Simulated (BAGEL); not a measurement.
**A workflow on InNH4 (SMILES [NH2][InH2])**

Aim: a single-point energy (HF/x2c-SVPall), then the energy (NEVPT2(2,2)/x2c-SVPall), then the energy (CASPT2(2,2)/x2c-SVPall) of InNH4. 

The calculation is run with BAGEL 1.2.2.

1 further run of the same task is left out (set aside as unsound or not needed).

### Step 1. Starting point

The species is InNH4 (6 atoms), meant as a singlet with charge 0. As SMILES, `[NH2][InH2]`. One bond was lengthened or shortened from a relaxed shape.

Bond lengths: N1–In2 2.007 Å, N1–H3 1.157 Å, N1–H4 1.006 Å, In2–H5 1.712 Å, In2–H6 1.712 Å. Angles: N1–In2–H5 115.0°, N1–In2–H6 115.0°, In2–N1–H3 124.3°, In2–N1–H4 124.3°, H5–In2–H6 130.0°, H3–N1–H4 111.3°.

### Step 2. A single-point energy at HF/x2c-SVPall (DKH2, density fitting with AutoAux) (run 1)

File hf.json:

```json
{ "bagel": [

{
  "title": "molecule",
  "basis": "x2c-svpall.json",
  "df_basis": "x2c-svpall-autoaux.json",
  "angstrom": "true",
  "dkh": "true",
  "geometry": [
    { "atom": "N", "xyz": [   -0.016347,   -0.986656,   -0.070897 ] },
    { "atom": "In", "xyz": [    0.171153,    1.009744,   -0.155797 ] },
    { "atom": "H", "xyz": [   -0.598000,   -1.552900,    0.753400 ] },
    { "atom": "H", "xyz": [    0.387753,   -1.623456,   -0.736797 ] },
    { "atom": "H", "xyz": [    1.088353,    1.594344,   -1.478197 ] },
    { "atom": "H", "xyz": [   -0.611547,    1.864144,    1.104603 ] }
  ]
},
{ "title": "hf" },
{ "title": "print", "file": "orbitals.molden", "orbitals": "true" }

]}
```

The basis set x2c-SVPall is read from a file made from the Basis Set Exchange's data (not shown).

Run with:

```bash
$ BAGEL_NUM_THREADS=1 BAGEL hf.json > hf.out
```

Output:

```text
* using 1 threads per process

  ===============================================================
  ===============================================================

  *** Geometry ***

  { "atom" : "N", "xyz" : [     -0.030891,     -1.864510,     -0.133976 ] },
  { "atom" : "In", "xyz" : [      0.323432,      1.908140,     -0.294414 ] },
  { "atom" : "H", "xyz" : [     -1.130056,     -2.934556,      1.423720 ] },
  { "atom" : "H", "xyz" : [      0.732747,     -3.067887,     -1.392345 ] },
  { "atom" : "H", "xyz" : [      2.056689,      3.012874,     -2.793387 ] },
  { "atom" : "H", "xyz" : [     -1.155656,      3.522722,      2.087397 ] },

  Number of auxiliary basis functions:      566

  Since a DF basis is specified, we compute 2- and 3-index integrals:
    o Being stored without compression. Storage requirement is 0.022 GB

  Number of basis functions:       70
  Number of electrons      :       60

    * METHOD: MOLECULE                             0.29

  *** RHF ***

  === Nuclear Repulsion ===
   149.7636581863

      * DIIS with orbital gradients will be used.

  === RHF iteration (x2c-svpall.json) ===
      0      -5932.72702376          0.02068471           0.11
      1      -5932.80524437          0.01591585           0.10
      2      -5932.88296012          0.00109420           0.10
      3      -5932.88376784          0.00015660           0.10
      4      -5932.88378757          0.00004702           0.10
      5      -5932.88378982          0.00001701           0.10
      6      -5932.88379027          0.00000491           0.10
      7      -5932.88379030          0.00000124           0.10
      8      -5932.88379030          0.00000071           0.10
      9      -5932.88379030          0.00000015           0.10
     10      -5932.88379030          0.00000004           0.10
     11      -5932.88379030          0.00000001           0.10
    * SCF iteration converged.

    * Permanent dipole moment:
           (    0.016682,     0.128642,    -0.018727) a.u.

    * METHOD: HF                                   1.64

    * METHOD: PRINT                                0.01

  ===============================================================
```

Run time: 2.1 s. Hardware: 1 thread of Arm Neoverse V1, shared host; peak memory 0.14 GiB.

### Step 3. A single-point energy at NEVPT2(2,2)/x2c-SVPall (DKH2, density fitting with AutoAux) (run 2)

File input.json:

```json
{ "bagel": [

{
  "title": "molecule",
  "basis": "x2c-svpall.json",
  "df_basis": "x2c-svpall-autoaux.json",
  "angstrom": true,
  "dkh": true,
  "geometry": [
    { "atom": "N", "xyz": [      -0.016347,      -0.986656,      -0.070897 ] },
    { "atom": "In", "xyz": [       0.171153,       1.009744,      -0.155797 ] },
    { "atom": "H", "xyz": [      -0.598000,      -1.552900,       0.753400 ] },
    { "atom": "H", "xyz": [       0.387753,      -1.623456,      -0.736797 ] },
    { "atom": "H", "xyz": [       1.088353,       1.594344,      -1.478197 ] },
    { "atom": "H", "xyz": [      -0.611547,       1.864144,       1.104603 ] }
  ]
},

{ "title": "hf" },

{ "title": "casscf", "nstate": 1, "nact": 2, "nclosed": 29, "active": [27, 36], "maxiter": 200, "natocc": true },

{ "title": "nevpt2", "nstate": 1, "nact": 2, "nclosed": 29, "active": [27, 36], "maxiter": 200, "natocc": true, "ncore": 19 },

{ "title": "print", "file": "orbitals.molden", "orbitals": true }

]}
```

The basis set x2c-SVPall is read from a file made from the Basis Set Exchange's data (not shown).

Run with:

```bash
$ BAGEL_NUM_THREADS=1 BAGEL input.json > input.out
```

Output:

```text
* using 1 threads per process

  ===============================================================
  ===============================================================

  *** Geometry ***

  { "atom" : "N", "xyz" : [     -0.030891,     -1.864510,     -0.133976 ] },
  { "atom" : "In", "xyz" : [      0.323432,      1.908140,     -0.294414 ] },
  { "atom" : "H", "xyz" : [     -1.130056,     -2.934556,      1.423720 ] },
  { "atom" : "H", "xyz" : [      0.732747,     -3.067887,     -1.392345 ] },
  { "atom" : "H", "xyz" : [      2.056689,      3.012874,     -2.793387 ] },
  { "atom" : "H", "xyz" : [     -1.155656,      3.522722,      2.087397 ] },

  Number of auxiliary basis functions:      566

  Since a DF basis is specified, we compute 2- and 3-index integrals:
    o Being stored without compression. Storage requirement is 0.022 GB

  Number of basis functions:       70
  Number of electrons      :       60

    * METHOD: MOLECULE                             0.29

  *** RHF ***

  === Nuclear Repulsion ===
   149.7636581863

      * DIIS with orbital gradients will be used.

  === RHF iteration (x2c-svpall.json) ===
      0      -5932.72702376          0.02068471           0.10
      1      -5932.80524437          0.01591585           0.10
      2      -5932.88296012          0.00109420           0.10
      3      -5932.88376784          0.00015660           0.10
      4      -5932.88378757          0.00004702           0.10
      5      -5932.88378982          0.00001701           0.10
      6      -5932.88379027          0.00000491           0.10
      7      -5932.88379030          0.00000124           0.10
      8      -5932.88379030          0.00000071           0.10
      9      -5932.88379030          0.00000015           0.09
     10      -5932.88379030          0.00000004           0.10
     11      -5932.88379030          0.00000001           0.10
    * SCF iteration converged.

    * Permanent dipole moment:
           (    0.016682,     0.128642,    -0.018727) a.u.

    * METHOD: HF                                   1.59

  ---------------------------
      CASSCF calculation
  ---------------------------

    ==== Active orbitals : =====
         Orbital 27
         Orbital 36
    ============================

    * nstate   :      1
    * nclosed  :     29
    * nact     :      2
    * nvirt    :     39
  === CASSCF iteration (x2c-svpall.json) ===

    * Using the second-order algorithm

      0  0     -5932.88441686     1.54e-04      0.03

      1  0     -5932.89992403     1.41e-03      0.42

      2  0     -5932.90338710     1.04e-03      0.48

      3  0     -5932.90582020     1.53e-04      0.51

      4  0     -5932.90588918     4.19e-05      0.49

      5  0     -5932.90589073     1.20e-05      0.49

      6  0     -5932.90589078     3.86e-06      0.51

      7  0     -5932.90589078     1.23e-06      0.49

      8  0     -5932.90589078     3.85e-07      0.50

      9  0     -5932.90589078     1.20e-07      0.47

     10  0     -5932.90589078     3.69e-08      0.44

     11  0     -5932.90589078     1.13e-08      0.43

     12  0     -5932.90589078     3.51e-09      0.37

    * Second-order optimization converged. *

     guess   0:   closed 1.                   open ..

  === FCI iteration ===

      0  0     -5932.88340000     9.27e-02      0.00
      1  0     -5932.90587648     1.83e-03      0.00
      2  0 *   -5932.90589078     3.49e-16      0.00

     * ci vector, state   0, <S^2> = 0.0000
       2.     0.9927147652
       .2    -0.1204881525

    * METHOD: CASSCF                               5.97

    * freezing 19 orbitals

  === DF-NEVPT2 calculation ===

    * 3-index integral transformation done
    * assembly done

      NEVPT2 correlation energy:   -0.2730215316      0.07

          (+0)     -0.1849357088
          (+0)'    -0.0468162523
          (+1)     -0.0048878436
          (+1)'    -0.0000030111
          (+2)     -0.0003410423
          (-1)     -0.0285627719
          (-1)'    -0.0000940736
          (-2)     -0.0073808279

      NEVPT2 total energy:       -5933.1789123150

    * METHOD: NEVPT2                               0.23

    * METHOD: PRINT                                0.01

  ===============================================================
```

It took 8.4 s on 1 thread of Arm Neoverse V1, shared host; peak memory 0.14 GiB.

### Step 4. A single-point energy at CASPT2(2,2)/x2c-SVPall (DKH2, density fitting with AutoAux) (run 3)

File job.json:

```json
{ "bagel": [

{
  "title": "molecule",
  "basis": "x2c-svpall.json",
  "df_basis": "x2c-svpall-autoaux.json",
  "angstrom": true,
  "dkh": true,
  "geometry": [
    { "atom": "N", "xyz": [   -0.016347,   -0.986656,   -0.070897 ] },
    { "atom": "In", "xyz": [    0.171153,    1.009744,   -0.155797 ] },
    { "atom": "H", "xyz": [   -0.598000,   -1.552900,    0.753400 ] },
    { "atom": "H", "xyz": [    0.387753,   -1.623456,   -0.736797 ] },
    { "atom": "H", "xyz": [    1.088353,    1.594344,   -1.478197 ] },
    { "atom": "H", "xyz": [   -0.611547,    1.864144,    1.104603 ] }
  ]
},
{ "title": "hf" },
{ "title": "casscf", "nstate": 1, "nact": 2, "nclosed": 29, "active": [27, 36], "maxiter": 200, "natocc": true },
{ "title": "print", "file": "orbitals.molden", "orbitals": true },
{ "title": "smith", "method": "caspt2", "ms": true, "xms": true, "sssr": true, "shift": 0.2, "shift_imag": true, "ncore": 19 }

]}
```

The basis set x2c-SVPall is read from a file made from the Basis Set Exchange's data (not shown).

Run with:

```bash
$ BAGEL_NUM_THREADS=1 BAGEL job.json > job.out
```

Output:

```text
* using 1 threads per process

  ===============================================================
  ===============================================================

  *** Geometry ***

  { "atom" : "N", "xyz" : [     -0.030891,     -1.864510,     -0.133976 ] },
  { "atom" : "In", "xyz" : [      0.323432,      1.908140,     -0.294414 ] },
  { "atom" : "H", "xyz" : [     -1.130056,     -2.934556,      1.423720 ] },
  { "atom" : "H", "xyz" : [      0.732747,     -3.067887,     -1.392345 ] },
  { "atom" : "H", "xyz" : [      2.056689,      3.012874,     -2.793387 ] },
  { "atom" : "H", "xyz" : [     -1.155656,      3.522722,      2.087397 ] },

  Number of auxiliary basis functions:      566

  Since a DF basis is specified, we compute 2- and 3-index integrals:
    o Being stored without compression. Storage requirement is 0.022 GB

  Number of basis functions:       70
  Number of electrons      :       60

    * METHOD: MOLECULE                             0.29

  *** RHF ***

  === Nuclear Repulsion ===
   149.7636581863

      * DIIS with orbital gradients will be used.

  === RHF iteration (x2c-svpall.json) ===
      0      -5932.72702376          0.02068471           0.11
      1      -5932.80524437          0.01591585           0.10
      2      -5932.88296012          0.00109420           0.10
      3      -5932.88376784          0.00015660           0.10
      4      -5932.88378757          0.00004702           0.10
      5      -5932.88378982          0.00001701           0.10
      6      -5932.88379027          0.00000491           0.10
      7      -5932.88379030          0.00000124           0.10
      8      -5932.88379030          0.00000071           0.09
      9      -5932.88379030          0.00000015           0.09
     10      -5932.88379030          0.00000004           0.09
     11      -5932.88379030          0.00000001           0.09
    * SCF iteration converged.

    * Permanent dipole moment:
           (    0.016682,     0.128642,    -0.018727) a.u.

    * METHOD: HF                                   1.59

  ---------------------------
      CASSCF calculation
  ---------------------------

    ==== Active orbitals : =====
         Orbital 27
         Orbital 36
    ============================

    * nstate   :      1
    * nclosed  :     29
    * nact     :      2
    * nvirt    :     39
  === CASSCF iteration (x2c-svpall.json) ===

    * Using the second-order algorithm

      0  0     -5932.88441686     1.54e-04      0.03

      1  0     -5932.89992403     1.41e-03      0.40

      2  0     -5932.90338710     1.04e-03      0.46

      3  0     -5932.90582020     1.53e-04      0.47

      4  0     -5932.90588918     4.19e-05      0.50

      5  0     -5932.90589073     1.20e-05      0.48

      6  0     -5932.90589078     3.86e-06      0.50

      7  0     -5932.90589078     1.23e-06      0.48

      8  0     -5932.90589078     3.85e-07      0.48

      9  0     -5932.90589078     1.20e-07      0.47

     10  0     -5932.90589078     3.69e-08      0.44

     11  0     -5932.90589078     1.13e-08      0.42

     12  0     -5932.90589078     3.51e-09      0.38

    * Second-order optimization converged. *

     guess   0:   closed 1.                   open ..

  === FCI iteration ===

      0  0     -5932.88340000     9.27e-02      0.00
      1  0     -5932.90587648     1.83e-03      0.00
      2  0 *   -5932.90589078     3.49e-16      0.00

     * ci vector, state   0, <S^2> = 0.0000
       2.     0.9927147652
       .2    -0.1204881525

    * METHOD: CASSCF                               5.86

    * METHOD: PRINT                                0.01

  === SMITH program ===

    * freezing 19 orbitals

    * Approximate memory requirement for SMITH calulation per MPI process:
      o Storage requirement for T-amplitude, lambda, and residual is 0.01 GB
      o Storage requirement for MO integrals is 0.00 GB
    * Calculating and saving rdm4f

    * Zeroth order energy : state  0       -1.1997331507

    * CASPT2 iteration is performed using orthogonal basis

      -------------------------------------------  CASPT2 iteration  ---------------------------------------------------
       #      aibj      arbs      arbi      airj      risj      airs      arst      rist         Etot      error   time
      ------------------------------------------------------------------------------------------------------------------

       0  -0.18406  -0.00872  -0.02915  -0.00516  -0.00047  -0.02342  -0.00000  -0.00000   -0.2509936  0.0025454   0.03
       1  -0.18433  -0.00879  -0.02934  -0.00529  -0.00052  -0.02411  -0.00000  -0.00000   -0.2523852  0.0004360   0.02
       2  -0.18438  -0.00880  -0.02931  -0.00529  -0.00052  -0.02414  -0.00000  -0.00000   -0.2524409  0.0001048   0.02
       3  -0.18437  -0.00880  -0.02931  -0.00528  -0.00053  -0.02415  -0.00000  -0.00000   -0.2524434  0.0000233   0.02
       4  -0.18437  -0.00880  -0.02931  -0.00528  -0.00053  -0.02415   0.00000  -0.00000   -0.2524436  0.0000055   0.03
       5  -0.18437  -0.00880  -0.02931  -0.00528  -0.00053  -0.02415   0.00000   0.00000   -0.2524436  0.0000012   0.03
       6  -0.18437  -0.00880  -0.02931  -0.00528  -0.00053  -0.02415   0.00000  -0.00000   -0.2524436  0.0000003   0.03

      ------------------------------------------------------------------------------------------------------------------

    * CASPT2 energy : state  0    -5933.1599690493
        w/o shift correction      -5933.1583343606
        reference weight              0.9153868242

    * METHOD: SMITH                                0.37

  ===============================================================
```

It took 8.4 s on 1 thread of Arm Neoverse V1, shared host; peak memory 0.14 GiB.

### Step 5. Results

| quantity | value |
| --- | --- |
| run 1, HF/x2c-SVPall: total energy | -5932.88379 Eh |
| run 1, HF/x2c-SVPall: dipole moment | 0.33 D |
| run 1, HF/x2c-SVPall: HOMO energy | -10.08 eV |
| run 1, HF/x2c-SVPall: LUMO energy | 1.70 eV |
| run 1, HF/x2c-SVPall: HOMO–LUMO gap | 11.78 eV |
| run 2, NEVPT2(2,2)/x2c-SVPall: total energy | -5933.17891 Eh |
| run 3, CASPT2(2,2)/x2c-SVPall: total energy | -5933.15997 Eh |
